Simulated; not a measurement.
# C3H5O6−: geometry at several levels

Wanted for C3H5O6−: geometry at several levels. Charge -1.

Method: the levels named in each step.

## 1. The starting structure

Bond lengths: O1–C2 1.208 Å, C2–O3 1.275 Å, O4–C5 1.202 Å, C5–O6 1.327 Å, O7–C8 1.264 Å, C8–O9 1.213 Å, C2–H10 1.127 Å, O3–H11 1.160 Å, C5–H12 1.099 Å, O6–H13 0.973 Å, C8–H14 1.137 Å. Angles: O1–C2–O3 129.9°, O1–C2–H10 119.3°, O3–C2–H10 110.8°, C2–O3–H11 114.6°, O4–C5–O6 123.2°, O4–C5–H12 126.2°, O6–C5–H12 110.6°, C5–O6–H13 110.4°, O7–C8–O9 129.7°, O7–C8–H14 112.1°, O9–C8–H14 118.1°.

Structure file:

```xyz
14

O     2.4407    1.2566    0.3851
C     2.3185    1.6831   -0.7389
O     1.3614    1.5381   -1.5690
O    -0.7964   -3.5175    0.7204
C    -0.6499   -2.3632    1.0201
O    -0.5299   -1.9488    2.2746
O    -0.6274    0.2924   -0.7239
C    -1.6681    1.0013   -0.6127
O    -1.8415    2.1718   -0.8806
H     3.1471    2.3019   -1.1869
H     0.4391    0.9725   -1.1494
H    -0.5993   -1.5140    0.3251
H    -0.5545   -2.7049    2.8858
H    -2.5482    0.4088   -0.2028
```

## 2. A rough first relaxation, PBE-D4/def2-SVPD

File input.yaml:

```yaml
crystal:
  periodic: [false, false, false]
  atoms:
    - { symbol: O, position_ang: [2.44065, 1.25657, 0.3851] }
    - { symbol: C, position_ang: [2.31847, 1.68306, -0.73888] }
    - { symbol: O, position_ang: [1.36142, 1.53809, -1.56899] }
    - { symbol: O, position_ang: [-0.79639, -3.51753, 0.72039] }
    - { symbol: C, position_ang: [-0.64985, -2.36322, 1.02013] }
    - { symbol: O, position_ang: [-0.5299, -1.94877, 2.27455] }
    - { symbol: O, position_ang: [-0.6274, 0.29245, -0.72395] }
    - { symbol: C, position_ang: [-1.6681, 1.00132, -0.61266] }
    - { symbol: O, position_ang: [-1.84148, 2.17184, -0.88064] }
    - { symbol: H, position_ang: [3.14708, 2.30192, -1.18687] }
    - { symbol: H, position_ang: [0.4391, 0.9725, -1.14942] }
    - { symbol: H, position_ang: [-0.59932, -1.51398, 0.32506] }
    - { symbol: H, position_ang: [-0.55447, -2.70488, 2.88584] }
    - { symbol: H, position_ang: [-2.54825, 0.40876, -0.20284] }
total_charge: -1
basis:
  gaussian: { orbitals: def2-SVPD }
hamiltonian:
  xc: pbe
  dispersion: d4
relax:
  f_tol: 0.03
  max_steps: 200
```

Command:

```console
> dft run input.yaml --threads 4 --pin off --max-ram 10240MiB --backend cpu --events-out ev --progress --plain --runs-dir out
```

The program printed:

```text
Warning: RAYON_NUM_THREADS=4 ignored (pool sized by the plan → 4); use --threads N
The last accepted step is kept in <dir> (removed where the run ends without a failure and the disk answers)
Engine: dft, aarch64-unknown-linux-gnu
Functional definition: PBE
  parameter kappa = 0.804
  parameter beta = 0.06672455060314922
  exchange = pbe_x(kappa = kappa, mu = beta*pi^2/3)
  correlation = pbe_c(beta = beta)
1937 factors; their error is unknown
mean field evaluation 1: about -15440.1716 eV, gradient 7.9e1 eV
mean field evaluation 2: about -15341.3226 eV, gradient 2.0e2 eV
mean field evaluation 4: about -15450.7570 eV, gradient 1.5e1 eV
mean field evaluation 8: about -15451.3085 eV, gradient 1.2e0 eV
mean field evaluation 16: about -15451.1919 eV, gradient 1.3e-2 eV
mean field -15451.19186263 eV, -567.8208277575 hartree, gradient 1.8e-5 eV, S^2 0.000000; 0 other end points of the search recorded, 0 dependent functions left out
the calculation of the forces begins
reference -15451.19192400 eV, -567.8208300129 hartree; 36, 36 occupied and 202, 202 virtual orbitals, 1937 factors
relax step   1: F+E_penalty+E_count = -15451.42581810 eV  Δ(F+E_penalty+E_count) = +0.000e0 eV  max|allowed force component| = 1.934e0 eV/Å  Δτ_max = 0.0000 Å  (37 SCF iters, accepted)
these checks for a lower state are left out or cut short: starts, cluster_reference, orbital_swaps, neighbouring_geometries, increment
1937 factors; their error is unknown
mean field -15451.33526977 eV, -567.8260978729 hartree, gradient 1.2e-5 eV, S^2 0.000000; 0 other end points of the search recorded, 0 dependent functions left out
the calculation of the forces begins
reference -15451.33533125 eV, -567.8261001320 hartree; 36, 36 occupied and 202, 202 virtual orbitals, 1937 factors
relax step   2: F+E_penalty+E_count = -15451.56746890 eV  Δ(F+E_penalty+E_count) = -1.417e-1 eV  max|allowed force component| = 6.019e-1 eV/Å  Δτ_max = 0.0656 Å  (34 SCF iters, accepted)
these checks for a lower state are left out or cut short: starts, cluster_reference, orbital_swaps, neighbouring_geometries, increment
1937 factors; their error is unknown
mean field evaluation 32: about -15450.8676 eV, gradient 1.9e1 eV
mean field -15451.24613875 eV, -567.8228223683 hartree, gradient 7.2e-6 eV, S^2 0.000000; 0 other end points of the search recorded, 0 dependent functions left out
the calculation of the forces begins
reference -15451.24620033 eV, -567.8228246313 hartree; 36, 36 occupied and 202, 202 virtual orbitals, 1937 factors
relax step   3: F+E_penalty+E_count = -15451.47846906 eV  Δ(F+E_penalty+E_count) = +8.900e-2 eV  max|allowed force component| = 1.440e0 eV/Å  Δτ_max = 0.0947 Å  (42 SCF iters, rejected (line search))
[... from here on, the SCF cycles and remarks between the steps are left out ...]
relax step   4: F+E_penalty+E_count = -15451.59334428 eV  Δ(F+E_penalty+E_count) = -2.588e-2 eV  max|allowed force component| = 2.724e-1 eV/Å  Δτ_max = 0.0457 Å  (35 SCF iters, accepted)
relax step   5: F+E_penalty+E_count = -15451.60454117 eV  Δ(F+E_penalty+E_count) = -1.120e-2 eV  max|allowed force component| = 2.312e-1 eV/Å  Δτ_max = 0.1000 Å  (41 SCF iters, accepted)
relax step   6: F+E_penalty+E_count = -15451.61014822 eV  Δ(F+E_penalty+E_count) = -5.607e-3 eV  max|allowed force component| = 8.184e-2 eV/Å  Δτ_max = 0.1365 Å  (39 SCF iters, accepted)
relax step   7: F+E_penalty+E_count = -15451.61184467 eV  Δ(F+E_penalty+E_count) = -1.696e-3 eV  max|allowed force component| = 7.819e-2 eV/Å  Δτ_max = 0.0269 Å  (34 SCF iters, accepted)
relax step   8: F+E_penalty+E_count = -15451.61254987 eV  Δ(F+E_penalty+E_count) = -7.052e-4 eV  max|allowed force component| = 2.463e-1 eV/Å  Δτ_max = 0.0893 Å  (33 SCF iters, accepted)
relax step   9: F+E_penalty+E_count = -15451.61443583 eV  Δ(F+E_penalty+E_count) = -1.886e-3 eV  max|allowed force component| = 1.138e-1 eV/Å  Δτ_max = 0.0203 Å  (35 SCF iters, accepted)
relax step  10: F+E_penalty+E_count = -15451.61498278 eV  Δ(F+E_penalty+E_count) = -5.470e-4 eV  max|allowed force component| = 9.987e-2 eV/Å  Δτ_max = 0.0333 Å  (34 SCF iters, accepted)
relax step  11: F+E_penalty+E_count = -15451.61571074 eV  Δ(F+E_penalty+E_count) = -7.280e-4 eV  max|allowed force component| = 1.263e-1 eV/Å  Δτ_max = 0.0339 Å  (35 SCF iters, accepted)
relax step  12: F+E_penalty+E_count = -15451.61761386 eV  Δ(F+E_penalty+E_count) = -1.903e-3 eV  max|allowed force component| = 9.536e-2 eV/Å  Δτ_max = 0.0601 Å  (34 SCF iters, accepted)
relax step  13: F+E_penalty+E_count = -15451.61790869 eV  Δ(F+E_penalty+E_count) = -2.948e-4 eV  max|allowed force component| = 3.217e-1 eV/Å  Δτ_max = 0.0965 Å  (34 SCF iters, accepted)
relax step  14: F+E_penalty+E_count = -15451.61961204 eV  Δ(F+E_penalty+E_count) = -1.703e-3 eV  max|allowed force component| = 1.465e-1 eV/Å  Δτ_max = 0.0151 Å  (34 SCF iters, accepted)
relax step  15: F+E_penalty+E_count = -15451.62227990 eV  Δ(F+E_penalty+E_count) = -2.668e-3 eV  max|allowed force component| = 7.953e-2 eV/Å  Δτ_max = 0.1298 Å  (34 SCF iters, accepted)
relax step  16: F+E_penalty+E_count = -15451.62451780 eV  Δ(F+E_penalty+E_count) = -2.238e-3 eV  max|allowed force component| = 4.268e-1 eV/Å  Δτ_max = 0.1959 Å  (42 SCF iters, accepted)
relax step  17: F+E_penalty+E_count = -15451.62632039 eV  Δ(F+E_penalty+E_count) = -1.803e-3 eV  max|allowed force component| = 4.977e-1 eV/Å  Δτ_max = 0.1325 Å  (34 SCF iters, accepted)
relax step  18: F+E_penalty+E_count = -15451.63122450 eV  Δ(F+E_penalty+E_count) = -4.904e-3 eV  max|allowed force component| = 4.135e-1 eV/Å  Δτ_max = 0.0848 Å  (34 SCF iters, accepted)
relax step  19: F+E_penalty+E_count = -15451.63573154 eV  Δ(F+E_penalty+E_count) = -4.507e-3 eV  max|allowed force component| = 2.163e-1 eV/Å  Δτ_max = 0.0833 Å  (34 SCF iters, accepted)
relax step  20: F+E_penalty+E_count = -15451.64408099 eV  Δ(F+E_penalty+E_count) = -8.349e-3 eV  max|allowed force component| = 4.847e-2 eV/Å  Δτ_max = 0.1191 Å  (34 SCF iters, accepted)
relax step  21: F+E_penalty+E_count = -15451.64984825 eV  Δ(F+E_penalty+E_count) = -5.767e-3 eV  max|allowed force component| = 2.730e-1 eV/Å  Δτ_max = 0.1963 Å  (42 SCF iters, accepted)
relax step  22: F+E_penalty+E_count = -15451.65261582 eV  Δ(F+E_penalty+E_count) = -2.768e-3 eV  max|allowed force component| = 1.232e-1 eV/Å  Δτ_max = 0.0245 Å  (36 SCF iters, accepted)
relax step  23: F+E_penalty+E_count = -15451.65583146 eV  Δ(F+E_penalty+E_count) = -3.216e-3 eV  max|allowed force component| = 8.878e-2 eV/Å  Δτ_max = 0.1135 Å  (34 SCF iters, accepted)
relax step  24: F+E_penalty+E_count = -15451.65794890 eV  Δ(F+E_penalty+E_count) = -2.117e-3 eV  max|allowed force component| = 1.373e-1 eV/Å  Δτ_max = 0.0580 Å  (34 SCF iters, accepted)
relax step  25: F+E_penalty+E_count = -15451.65852843 eV  Δ(F+E_penalty+E_count) = -5.795e-4 eV  max|allowed force component| = 1.499e-1 eV/Å  Δτ_max = 0.1267 Å  (35 SCF iters, accepted)
relax step  26: F+E_penalty+E_count = -15451.65935431 eV  Δ(F+E_penalty+E_count) = -8.259e-4 eV  max|allowed force component| = 1.893e-1 eV/Å  Δτ_max = 0.0973 Å  (34 SCF iters, accepted)
relax step  27: F+E_penalty+E_count = -15451.66096802 eV  Δ(F+E_penalty+E_count) = -1.614e-3 eV  max|allowed force component| = 1.402e-1 eV/Å  Δτ_max = 0.0425 Å  (36 SCF iters, accepted)
relax step  28: F+E_penalty+E_count = -15451.66154086 eV  Δ(F+E_penalty+E_count) = -5.728e-4 eV  max|allowed force component| = 6.091e-2 eV/Å  Δτ_max = 0.0111 Å  (36 SCF iters, accepted)
relax step  29: F+E_penalty+E_count = -15451.66185423 eV  Δ(F+E_penalty+E_count) = -3.134e-4 eV  max|allowed force component| = 5.967e-2 eV/Å  Δτ_max = 0.0203 Å  (36 SCF iters, accepted)
relax step  30: F+E_penalty+E_count = -15451.66213692 eV  Δ(F+E_penalty+E_count) = -2.827e-4 eV  max|allowed force component| = 4.108e-2 eV/Å  Δτ_max = 0.0338 Å  (36 SCF iters, accepted)
relax step  31: F+E_penalty+E_count = -15451.66225864 eV  Δ(F+E_penalty+E_count) = -1.217e-4 eV  max|allowed force component| = 3.999e-2 eV/Å  Δτ_max = 0.0211 Å  (35 SCF iters, accepted)
these checks for a lower state are left out or cut short: starts, cluster_reference, orbital_swaps, neighbouring_geometries, increment
1937 factors; their error is unknown
mean field -15451.41166751 eV, -567.8289054380 hartree, gradient 7.3e-6 eV, S^2 0.000000; 0 other end points of the search recorded, 0 dependent functions left out
the calculation of the forces begins
reference -15451.41172600 eV, -567.8289075875 hartree; 36, 36 occupied and 202, 202 virtual orbitals, 1937 factors
relax step  32: F+E_penalty+E_count = -15451.66237268 eV  Δ(F+E_penalty+E_count) = -1.140e-4 eV  max|allowed force component| = 2.771e-2 eV/Å  Δτ_max = 0.0256 Å  (35 SCF iters, accepted)
1937 factors; their error is unknown
mean field evaluation 256: about -15451.5222 eV, gradient 5.0e-1 eV
mean field -15451.41166751 eV, -567.8289054380 hartree, gradient 1.3e-5 eV, S^2 0.000000; 1 other end points of the search recorded, 0 dependent functions left out
the calculation of the forces begins
reference -15451.41172600 eV, -567.8289075875 hartree; 36, 36 occupied and 202, 202 virtual orbitals, 1937 factors
Total energy: -15451.66243117 eV, -567.8381208326 hartree
Atom 0 at     2.060142    -0.131041     0.184536 Å, force     0.002145     0.011271    -0.006895 eV/Å
Atom 1 at     2.127027     0.940091    -0.423667 Å, force    -0.003022    -0.016883     0.005829 eV/Å
Atom 2 at     1.157971     1.646170    -0.931398 Å, force     0.004480     0.005057     0.000797 eV/Å
Atom 3 at     0.081247    -3.114209     0.545590 Å, force     0.000569     0.001561     0.011754 eV/Å
Atom 4 at    -0.128600    -1.996666     0.984354 Å, force     0.003542     0.017534     0.003943 eV/Å
Atom 5 at     0.015487    -1.692904     2.302959 Å, force     0.008825    -0.027706    -0.009312 eV/Å
Atom 6 at    -1.060919     0.644249    -0.611705 Å, force    -0.013088     0.012740    -0.002645 eV/Å
Atom 7 at    -2.141391     1.255853    -0.979328 Å, force     0.013335    -0.005083     0.003041 eV/Å
Atom 8 at    -2.258876     2.367190    -1.510114 Å, force     0.000261    -0.011091     0.003836 eV/Å
Atom 9 at     3.130579     1.428452    -0.598286 Å, force    -0.004528     0.001943     0.000369 eV/Å
Atom 10 at     0.102160     1.202289    -0.788780 Å, force    -0.005380    -0.003800    -0.002015 eV/Å
Atom 11 at    -0.475737    -1.107817     0.409060 Å, force    -0.003644    -0.004310     0.000120 eV/Å
Atom 12 at     0.356025    -2.510129     2.725386 Å, force    -0.008884     0.012592    -0.006337 eV/Å
Atom 13 at    -3.073555     0.646601    -0.761788 Å, force     0.005389     0.006174    -0.002485 eV/Å
Dipole moment:     0.233069    -0.635222     0.727177 e Å
```

Wall time 3.3 min (4 threads of Arm Neoverse N1, shared host); peak memory 0.37 GiB.

Relaxation path:

```
step  energy from step 1 (eV)  largest force component (eV/Å)
   1                   0.0000                          1.9337
   2                  -0.1417                          0.6019
   3                  -0.0527                          1.4399
   4                  -0.1675                          0.2724
   5                  -0.1787                          0.2312
   6                  -0.1843                          0.0818
   7                  -0.1860                          0.0782
   8                  -0.1867                          0.2463
   9                  -0.1886                          0.1138
  10                  -0.1892                          0.0999
  11                  -0.1899                          0.1263
  12                  -0.1918                          0.0954
  13                  -0.1921                          0.3217
  14                  -0.1938                          0.1465
  15                  -0.1965                          0.0795
  16                  -0.1987                          0.4268
  17                  -0.2005                          0.4977
  18                  -0.2054                          0.4135
  19                  -0.2099                          0.2163
  20                  -0.2183                          0.0485
  21                  -0.2240                          0.2730
  22                  -0.2268                          0.1232
  23                  -0.2300                          0.0888
  24                  -0.2321                          0.1373
  25                  -0.2327                          0.1499
  26                  -0.2335                          0.1893
  27                  -0.2352                          0.1402
  28                  -0.2357                          0.0609
  29                  -0.2360                          0.0597
  30                  -0.2363                          0.0411
  31                  -0.2364                          0.0400
  32                  -0.2366                          0.0277
```

Step 1 is the start. Step 3 was tried and not accepted.

Before: Bond lengths: O1–C2 1.208 Å, C2–O3 1.275 Å, O4–C5 1.202 Å, C5–O6 1.327 Å, O7–C8 1.264 Å, C8–O9 1.213 Å, C2–H10 1.127 Å, O3–H11 1.160 Å, C5–H12 1.099 Å, O6–H13 0.973 Å, C8–H14 1.137 Å. Angles: O1–C2–O3 129.9°, O1–C2–H10 119.3°, O3–C2–H10 110.8°, C2–O3–H11 114.6°, O4–C5–O6 123.2°, O4–C5–H12 126.2°, O6–C5–H12 110.6°, C5–O6–H13 110.4°, O7–C8–O9 129.7°, O7–C8–H14 112.1°, O9–C8–H14 118.1°.

After: Bond lengths: O1–C2 1.234 Å, C2–O3 1.302 Å, O4–C5 1.219 Å, C5–O6 1.361 Å, O7–C8 1.295 Å, C8–O9 1.237 Å, C2–H10 1.130 Å, O3–H11 1.154 Å, C5–H12 1.114 Å, O6–H13 0.981 Å, C8–H14 1.135 Å. Angles: O1–C2–O3 128.5°, O1–C2–H10 120.0°, O3–C2–H10 111.5°, C2–O3–H11 115.1°, O4–C5–O6 122.4°, O4–C5–H12 126.8°, O6–C5–H12 110.8°, C5–O6–H13 105.5°, O7–C8–O9 128.7°, O7–C8–H14 112.2°, O9–C8–H14 119.1°.

(Continued in part 2 of 4.)
